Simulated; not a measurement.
# CH₄FNSeSi: two torsions

Aim: map the energy of CH4FNSeSi, SMILES N=C(F)[Se][SiH3] over two coordinates, and find its wells, ridges and stiffness.

The runs use an electronic-structure code; RKS B3LYP-D4/def2-SVP.

## Step 1: The system as given

9 atoms, charge 0, spin multiplicity 1.

Atoms are counted from 1 here; the program's logs count them from 0.

Bond lengths: N1–C2 1.258 Å, N1–H6 1.033 Å, C2–F3 1.371 Å, C2–Se4 1.919 Å, Se4–Si5 2.316 Å, Si5–H7 1.503 Å, Si5–H8 1.500 Å, Si5–H9 1.500 Å. Angles: C2–N1–H6 112.0°, N1–C2–F3 124.6°, N1–C2–Se4 122.5°, F3–C2–Se4 112.9°, C2–Se4–Si5 97.4°, Se4–Si5–H7 102.5°, Se4–Si5–H8 111.7°, Se4–Si5–H9 111.7°, H7–Si5–H8 110.1°, H7–Si5–H9 110.1°, H8–Si5–H9 110.5°.

Geometry (Å):

```xyz
9
CH4FNSeSi
N     2.67220   -0.00456   -0.35345
C     1.43827   -0.03800   -0.11174
F     0.88574   -0.50583    1.05198
Se    0.12479    0.57623   -1.36941
Si   -1.75078    0.12957   -0.08564
H     3.23034   -0.37344    0.43297
H    -2.87186    0.58002   -0.97891
H    -1.88557   -1.33503    0.21047
H    -1.75463    0.92475    1.18653
```

This geometry comes from a loose relaxation at PBE in a small basis, which is not shown.

## Step 2: The minimum at this level

input.yaml reads:

```yaml
crystal:
  periodic: [false, false, false]
  atoms:
    - { symbol: "N", position_ang: [2.672202, -0.004558, -0.353451] }
    - { symbol: C, position_ang: [1.43827, -0.038005, -0.111738] }
    - { symbol: F, position_ang: [0.885735, -0.505827, 1.051985] }
    - { symbol: Se, position_ang: [0.124789, 0.57623, -1.369414] }
    - { symbol: Si, position_ang: [-1.750779, 0.129566, -0.085638] }
    - { symbol: H, position_ang: [3.230345, -0.373444, 0.432971] }
    - { symbol: H, position_ang: [-2.871862, 0.580019, -0.978907] }
    - { symbol: H, position_ang: [-1.885574, -1.335035, 0.210467] }
    - { symbol: H, position_ang: [-1.754627, 0.924755, 1.186525] }
basis:
  gaussian: { orbitals: def2-SVP }
hamiltonian:
  xc: { name: B3LYP }
  dispersion: d4
output:
  forces: true
relax:
  f_tol: 0.003
  max_steps: 120
```

Started as:

```sh
> dft run input.yaml --threads 1 --pin off --max-ram 2560MiB --backend cpu --events-out ev --progress --plain --runs-dir out
```

What it wrote, shortened:

```text
Warning: RAYON_NUM_THREADS=1 ignored (pool sized by the plan → 1); use --threads N
[...]
Functional definition: B3LYP
[...]
1192 factors; integrals over basis functions are off by at most 3.0e-4 eV
[...]
mean field -78523.07153507 eV, -2885.6696540644 hartree, gradient 4.3e-5 eV, S^2 0.000000; 0 other end points of the search recorded, 0 dependent functions left out
[...]
reference -78523.07178244 eV, -2885.6696631552 hartree; 37, 37 occupied and 75, 75 virtual orbitals, 1192 factors
relax step   1: F+E_penalty+E_count = -78523.43880606 eV  Δ(F+E_penalty+E_count) = +0.000e0 eV  max|allowed force component| = 5.936e-1 eV/Å  Δτ_max = 0.0000 Å  (28 SCF iters, accepted)
[...]
relax step   7: F+E_penalty+E_count = -78523.45273776 eV  Δ(F+E_penalty+E_count) = -4.190e-6 eV  max|allowed force component| = 5.466e-3 eV/Å  Δτ_max = 0.0013 Å  (21 SCF iters, accepted)
[...]
relax step   8: F+E_penalty+E_count = -78523.45273858 eV  Δ(F+E_penalty+E_count) = -8.271e-7 eV  max|allowed force component| = 1.190e-3 eV/Å  Δτ_max = 0.0006 Å  (20 SCF iters, accepted)
1192 factors; integrals over basis functions are off by at most 2.9e-4 eV
[...]
mean field -78523.08526013 eV, -2885.6701584510 hartree, gradient 1.7e-5 eV, S^2 0.000000; 1 other end points of the search recorded, 0 dependent functions left out
[...]
reference -78523.08550673 eV, -2885.6701675132 hartree; 37, 37 occupied and 75, 75 virtual orbitals, 1192 factors
Total energy: -78523.45298518 eV, -2885.6836720972 hartree
Atom 0 at     2.666357    -0.006503    -0.345938 Å, force     0.000409     0.000011    -0.000203 eV/Å
Atom 1 at     1.440803    -0.037600    -0.113965 Å, force    -0.000970     0.000157    -0.000212 eV/Å
Atom 2 at     0.899436    -0.505642     1.042636 Å, force    -0.000063     0.000017    -0.000061 eV/Å
Atom 3 at     0.122756     0.575306    -1.364246 Å, force    -0.000443    -0.000453     0.001190 eV/Å
Atom 4 at    -1.756358     0.130021    -0.084522 Å, force     0.000959     0.000288    -0.000714 eV/Å
Atom 5 at     3.219617    -0.374021     0.434605 Å, force     0.000091     0.000010    -0.000018 eV/Å
Atom 6 at    -2.866931     0.574918    -0.970937 Å, force     0.000090    -0.000098     0.000106 eV/Å
Atom 7 at    -1.881984    -1.321451     0.209838 Å, force    -0.000000     0.000152    -0.000001 eV/Å
Atom 8 at    -1.755196     0.918673     1.175327 Å, force    -0.000072    -0.000085    -0.000087 eV/Å
Dipole moment:    -0.235766    -0.086096     0.230626 e Å
```

Run time: 59 s. Hardware: 1 thread of Arm Neoverse V1, shared host; peak memory 0.27 GiB.

Along the way:

```tsv
step	energy from step 1 (eV)	largest force component (eV/Å)
1	0.0000	0.5936
2	-0.0125	0.1596
3	-0.0134	0.0743
4	-0.0139	0.0167
5	-0.0139	0.0135
6	-0.0139	0.0063
7	-0.0139	0.0055
8	-0.0139	0.0012
```

Distances of close pairs at the start and the end, largest changes first:

```tsv
bond	before (Å)	after (Å)	change (Å)
Si5–H8	1.500	1.486	-0.014
Si5–H9	1.500	1.486	-0.014
Si5–H7	1.503	1.489	-0.014
C2–F3	1.371	1.360	-0.010
N1–C2	1.258	1.248	-0.010
N1–H6	1.033	1.025	-0.008
C2–Se4	1.919	1.917	-0.002
Se4–Si5	2.316	2.317	+0.000
```

## Step 3: Plan of the scan

- dihedral H6–N1–C2–Se4: 9 values from −180 to 140 °, periodic
- dihedral N1–C2–Se4–Si5: 9 values from −180 to 140 °, periodic

Nothing else is relaxed (all other coordinates rigid). Energies count from the relaxed molecule at the same level. Points are written as (first, second).

Of the runs on the grid, 3 are shown in the steps below; the others differ only in the two coordinates.

## Step 4: Grid point (−140°, 60°)

input.yaml reads:

```yaml
crystal:
  periodic: [false, false, false]
  atoms:
    - { symbol: "N", position_ang: [2.666357, -0.006503, -0.345938] }
    - { symbol: C, position_ang: [1.440803, -0.0376, -0.113965] }
    - { symbol: F, position_ang: [0.889204, 0.264955, 1.091882] }
    - { symbol: Se, position_ang: [0.137314, -0.521054, -1.434304] }
    - { symbol: Si, position_ang: [0.912159, -2.659688, -1.873507] }
    - { symbol: H, position_ang: [3.219617, -0.374021, 0.434605] }
    - { symbol: H, position_ang: [-0.042866, -3.146199, -2.907081] }
    - { symbol: H, position_ang: [2.294277, -2.635492, -2.419734] }
    - { symbol: H, position_ang: [0.845233, -3.520974, -0.664004] }
basis:
  gaussian: { orbitals: def2-SVP }
hamiltonian:
  xc: { name: B3LYP }
  dispersion: d4
output:
  forces: true
```

Started as:

```sh
> dft run input.yaml --threads 1 --pin off --max-ram 2560MiB --backend cpu --events-out ev --progress --plain --runs-dir out
```

What it wrote, shortened:

```text
Warning: RAYON_NUM_THREADS=1 ignored (pool sized by the plan → 1); use --threads N
[...]
[... 1 set-up line as earlier in the session ...]
[...]
1097 factors; integrals over basis functions are off by at most 1.2e-3 eV
[...]
mean field -78522.45927013 eV, -2885.6471537429 hartree, gradient 1.5e-5 eV, S^2 0.000000; 0 other end points of the search recorded, 0 dependent functions left out
[...]
reference -78522.45950949 eV, -2885.6471625391 hartree; 37, 37 occupied and 75, 75 virtual orbitals, 1097 factors
Total energy: -78522.83143411 eV, -2885.6608305167 hartree
Atom 0 at     2.666357    -0.006503    -0.345938 Å, force     0.162593    -1.816960    -0.290966 eV/Å
Atom 1 at     1.440803    -0.037600    -0.113965 Å, force    -0.065017     0.568429     0.228693 eV/Å
Atom 2 at     0.889204     0.264955     1.091882 Å, force     0.049623    -0.518042    -0.277732 eV/Å
Atom 3 at     0.137314    -0.521054    -1.434304 Å, force    -0.649662     0.302241    -0.122981 eV/Å
Atom 4 at     0.912159    -2.659688    -1.873507 Å, force     0.186340     0.186299    -0.126418 eV/Å
Atom 5 at     3.219617    -0.374021     0.434605 Å, force     0.325378     1.260655     0.463777 eV/Å
Atom 6 at    -0.042866    -3.146199    -2.907081 Å, force    -0.031875     0.013994     0.035061 eV/Å
Atom 7 at     2.294277    -2.635492    -2.419734 Å, force     0.011892    -0.013315     0.029999 eV/Å
Atom 8 at     0.845233    -3.520974    -0.664004 Å, force     0.010727     0.016699     0.060567 eV/Å
Dipole moment:     0.061637    -0.379642     0.040063 e Å
```

Run time: 6 s. Hardware: 1 thread of Arm Neoverse V1, shared host; peak memory 0.24 GiB.

That is 14.3 kcal/mol from the zero.

## Step 5: Point (−180°, 20°)

input.yaml reads:

```yaml
crystal:
  periodic: [false, false, false]
  atoms:
    - { symbol: "N", position_ang: [2.666357, -0.006503, -0.345938] }
    - { symbol: C, position_ang: [1.440803, -0.0376, -0.113965] }
    - { symbol: F, position_ang: [0.899434, -0.505677, 1.042621] }
    - { symbol: Se, position_ang: [0.122759, 0.575356, -1.364224] }
    - { symbol: Si, position_ang: [1.428172, 0.469677, -3.275185] }
    - { symbol: H, position_ang: [3.219617, -0.374021, 0.434605] }
    - { symbol: H, position_ang: [0.491053, 0.932389, -4.335724] }
    - { symbol: H, position_ang: [2.597106, 1.383379, -3.186068] }
    - { symbol: H, position_ang: [1.874056, -0.920822, -3.552475] }
basis:
  gaussian: { orbitals: def2-SVP }
hamiltonian:
  xc: { name: B3LYP }
  dispersion: d4
output:
  forces: true
```

Started as:

```sh
> dft run input.yaml --threads 1 --pin off --max-ram 2560MiB --backend cpu --events-out ev --progress --plain --runs-dir out
```

What it wrote, shortened:

```text
Warning: RAYON_NUM_THREADS=1 ignored (pool sized by the plan → 1); use --threads N
[...]
[... 1 set-up line as earlier in the session ...]
[...]
1096 factors; integrals over basis functions are off by at most 1.2e-3 eV
[...]
mean field -78523.09958241 eV, -2885.6706847850 hartree, gradient 2.4e-5 eV, S^2 0.000000; 0 other end points of the search recorded, 0 dependent functions left out
[...]
reference -78523.09982552 eV, -2885.6706937192 hartree; 37, 37 occupied and 75, 75 virtual orbitals, 1096 factors
Total energy: -78523.47647904 eV, -2885.6845354805 hartree
Atom 0 at     2.666357    -0.006503    -0.345938 Å, force     0.377238    -0.080931     0.020988 eV/Å
Atom 1 at     1.440803    -0.037600    -0.113965 Å, force    -0.211686    -0.152216     0.203475 eV/Å
Atom 2 at     0.899434    -0.505677     1.042621 Å, force     0.065291     0.341723    -0.542862 eV/Å
Atom 3 at     0.122759     0.575356    -1.364224 Å, force    -0.399892    -0.115755     0.130574 eV/Å
Atom 4 at     1.428172     0.469677    -3.275185 Å, force     0.261104     0.093199     0.140839 eV/Å
Atom 5 at     3.219617    -0.374021     0.434605 Å, force     0.026536    -0.053045    -0.010640 eV/Å
Atom 6 at     0.491053     0.932389    -4.335724 Å, force    -0.050753    -0.011174     0.021308 eV/Å
Atom 7 at     2.597106     1.383379    -3.186068 Å, force    -0.042286    -0.001647    -0.018168 eV/Å
Atom 8 at     1.874056    -0.920822    -3.552475 Å, force    -0.025553    -0.020154     0.054486 eV/Å
Dipole moment:     0.118489    -0.045757    -0.104705 e Å
```

It took 6.1 s on 1 thread of Arm Neoverse V1, shared host; peak memory 0.24 GiB.

That is −0.5 kcal/mol from the zero.

## Step 6: The run at (−20°, 140°)

input.yaml reads:

```yaml
crystal:
  periodic: [false, false, false]
  atoms:
    - { symbol: "N", position_ang: [2.666357, -0.006503, -0.345938] }
    - { symbol: C, position_ang: [1.440803, -0.0376, -0.113965] }
    - { symbol: F, position_ang: [0.524369, 0.71971, -0.774646] }
    - { symbol: Se, position_ang: [0.65638, -1.168039, 1.221285] }
    - { symbol: Si, position_ang: [-0.902598, 0.340304, 2.034629] }
    - { symbol: H, position_ang: [3.219617, -0.374021, 0.434605] }
    - { symbol: H, position_ang: [-1.58784, -0.442268, 3.100022] }
    - { symbol: H, position_ang: [-0.245851, 1.539409, 2.617751] }
    - { symbol: H, position_ang: [-1.87385, 0.738498, 0.982344] }
basis:
  gaussian: { orbitals: def2-SVP }
hamiltonian:
  xc: { name: B3LYP }
  dispersion: d4
output:
  forces: true
```

Started as:

```sh
> dft run input.yaml --threads 1 --pin off --max-ram 2560MiB --backend cpu --events-out ev --progress --plain --runs-dir out
```

What it wrote, shortened:

```text
Warning: RAYON_NUM_THREADS=1 ignored (pool sized by the plan → 1); use --threads N
[...]
[... 1 set-up line as earlier in the session ...]
[...]
1097 factors; integrals over basis functions are off by at most 1.2e-3 eV
[...]
mean field -78522.85471511 eV, -2885.6616860779 hartree, gradient 1.6e-5 eV, S^2 0.000000; 0 other end points of the search recorded, 0 dependent functions left out
[...]
reference -78522.85495643 eV, -2885.6616949459 hartree; 37, 37 occupied and 75, 75 virtual orbitals, 1097 factors
Total energy: -78523.22353012 eV, -2885.6752397793 hartree
Atom 0 at     2.666357    -0.006503    -0.345938 Å, force    -0.036734     1.080281    -0.269002 eV/Å
Atom 1 at     1.440803    -0.037600    -0.113965 Å, force    -0.166850     0.222277     0.377643 eV/Å
Atom 2 at     0.524369     0.719710    -0.774646 Å, force     0.919628    -0.658750    -0.001753 eV/Å
Atom 3 at     0.656380    -1.168039     1.221285 Å, force    -0.451833    -0.051825     0.353680 eV/Å
Atom 4 at    -0.902598     0.340304     2.034629 Å, force    -0.174213    -0.153042     0.018435 eV/Å
Atom 5 at     3.219617    -0.374021     0.434605 Å, force    -0.158025    -0.494065    -0.473389 eV/Å
Atom 6 at    -1.587840    -0.442268     3.100022 Å, force    -0.009739     0.044501     0.026558 eV/Å
Atom 7 at    -0.245851     1.539409     2.617751 Å, force     0.056040     0.015034    -0.032676 eV/Å
Atom 8 at    -1.873850     0.738498     0.982344 Å, force     0.021726    -0.004412     0.000504 eV/Å
Dipole moment:    -0.135479    -0.087160     0.449560 e Å
```

Run time: 6 s. Hardware: 1 thread of Arm Neoverse V1, shared host; peak memory 0.24 GiB.

That is 5.3 kcal/mol from the zero.

## Step 7: Energy over the grid

81 points were computed. Energies in kcal/mol, from the relaxed molecule at the same level:

| dihedral N1–C2–Se4–Si5 (°) ↓, dihedral H6–N1–C2–Se4 (°) → | −180 | −140 | −100 | −60 | −20 | 20 | 60 | 100 | 140 |
| --- | --- | --- | --- | --- | --- | --- | --- | --- | --- |
| 140 | 1.9 | 14.4 | 32.8 | 23.0 | 5.3 | 6.8 | 25.7 | 30.8 | 11.0 |
| 100 | 4.7 | 17.6 | 38.8 | 28.5 | 8.6 | 9.3 | 29.6 | 36.9 | 15.4 |
| 60 | 3.6 | 14.3 | 35.9 | 29.9 | 9.9 | 8.3 | 26.7 | 35.7 | 15.6 |
| 20 | −0.5 | 9.2 | 28.5 | 25.2 | 10.2 | 7.8 | 22.7 | 28.7 | 10.4 |
| −20 | −0.5 | 10.4 | 28.7 | 22.7 | 7.8 | 10.2 | 25.2 | 28.5 | 9.2 |
| −60 | 3.6 | 15.6 | 35.7 | 26.7 | 8.3 | 9.9 | 29.9 | 35.9 | 14.3 |
| −100 | 4.7 | 15.4 | 36.9 | 29.6 | 9.3 | 8.6 | 28.5 | 38.8 | 17.6 |
| −140 | 1.9 | 11.0 | 30.7 | 25.7 | 6.8 | 5.3 | 23.0 | 32.8 | 14.4 |
| −180 | 0.0 | 10.0 | 27.6 | 21.2 | 4.3 | 4.3 | 21.2 | 27.6 | 10.0 |

On the same grid, dipole moment (D):

| dihedral N1–C2–Se4–Si5 (°) ↓, dihedral H6–N1–C2–Se4 (°) → | −180 | −140 | −100 | −60 | −20 | 20 | 60 | 100 | 140 |
| --- | --- | --- | --- | --- | --- | --- | --- | --- | --- |
| 140 | 1.53 | 2.00 | 2.36 | 2.42 | 2.29 | 2.04 | 1.70 | 1.38 | 1.24 |
| 100 | 1.31 | 2.06 | 2.54 | 2.65 | 2.57 | 2.27 | 1.64 | 0.73 | 0.58 |
| 60 | 1.04 | 1.86 | 2.53 | 2.83 | 2.85 | 2.60 | 2.09 | 1.10 | 0.39 |
| 20 | 0.79 | 1.44 | 2.22 | 2.83 | 3.07 | 2.96 | 2.53 | 1.75 | 0.94 |
| −20 | 0.79 | 0.94 | 1.75 | 2.53 | 2.96 | 3.07 | 2.83 | 2.22 | 1.44 |
| −60 | 1.04 | 0.39 | 1.10 | 2.09 | 2.60 | 2.85 | 2.83 | 2.53 | 1.86 |
| −100 | 1.31 | 0.58 | 0.73 | 1.64 | 2.27 | 2.57 | 2.65 | 2.54 | 2.06 |
| −140 | 1.53 | 1.24 | 1.39 | 1.70 | 2.04 | 2.29 | 2.42 | 2.36 | 2.00 |
| −180 | 1.64 | 1.75 | 1.98 | 2.08 | 2.08 | 2.08 | 2.08 | 1.98 | 1.75 |

The largest force on an atom (eV/Å) at each point:

```
dihedral N1–C2–Se4–Si5 (°) ↓, dihedral H6–N1–C2–Se4 (°) →  −180  −140  −100   −60   −20    20    60   100   140
                                                      140  0.23  1.66  1.53  2.06  1.13  1.49  2.36  1.85  1.77
                                                      100  0.51  1.86  1.78  2.37  1.33  1.49  2.53  1.97  1.91
                                                       60  0.52  1.85  1.78  2.49  1.50  1.39  2.29  1.59  1.75
                                                       20  0.64  1.74  1.53  2.16  1.53  1.46  2.05  1.20  1.53
                                                      −20  0.64  1.53  1.20  2.05  1.46  1.53  2.16  1.53  1.74
                                                      −60  0.52  1.75  1.59  2.29  1.39  1.50  2.49  1.78  1.85
                                                     −100  0.51  1.91  1.97  2.53  1.49  1.33  2.37  1.78  1.86
                                                     −140  0.23  1.77  1.85  2.36  1.49  1.13  2.06  1.53  1.66
                                                     −180  0.00  1.58  1.54  2.04  1.24  1.24  2.04  1.54  1.58
```

## Step 8: What came out

| quantity | value |
| --- | --- |
| lowest point | (−180°, 20°), −0.5 kcal/mol |
| highest computed point | (−100°, 100°), 39.4 kcal/mol above the lowest |
| dipole moment (D) | 0.39 at (−140°, −60°) to 3.07 at (−20°, 20°); 0.79 at the lowest point |
| largest force on an atom (eV/Å) | 0.00 at (−180°, −180°) to 2.53 at (−60°, −100°); 0.64 at the lowest point |
| time for the whole task | 11 min on 1 thread, shared host |

**Reading.** The lowest computed point is at (−180°, 20°), −0.5 kcal/mol from the relaxed molecule at the same level. The highest computed point, (−100°, 100°), lies 39.4 kcal/mol above the lowest. Between some neighbouring points the energy changes steeply; a change of electronic state there was not ruled out.
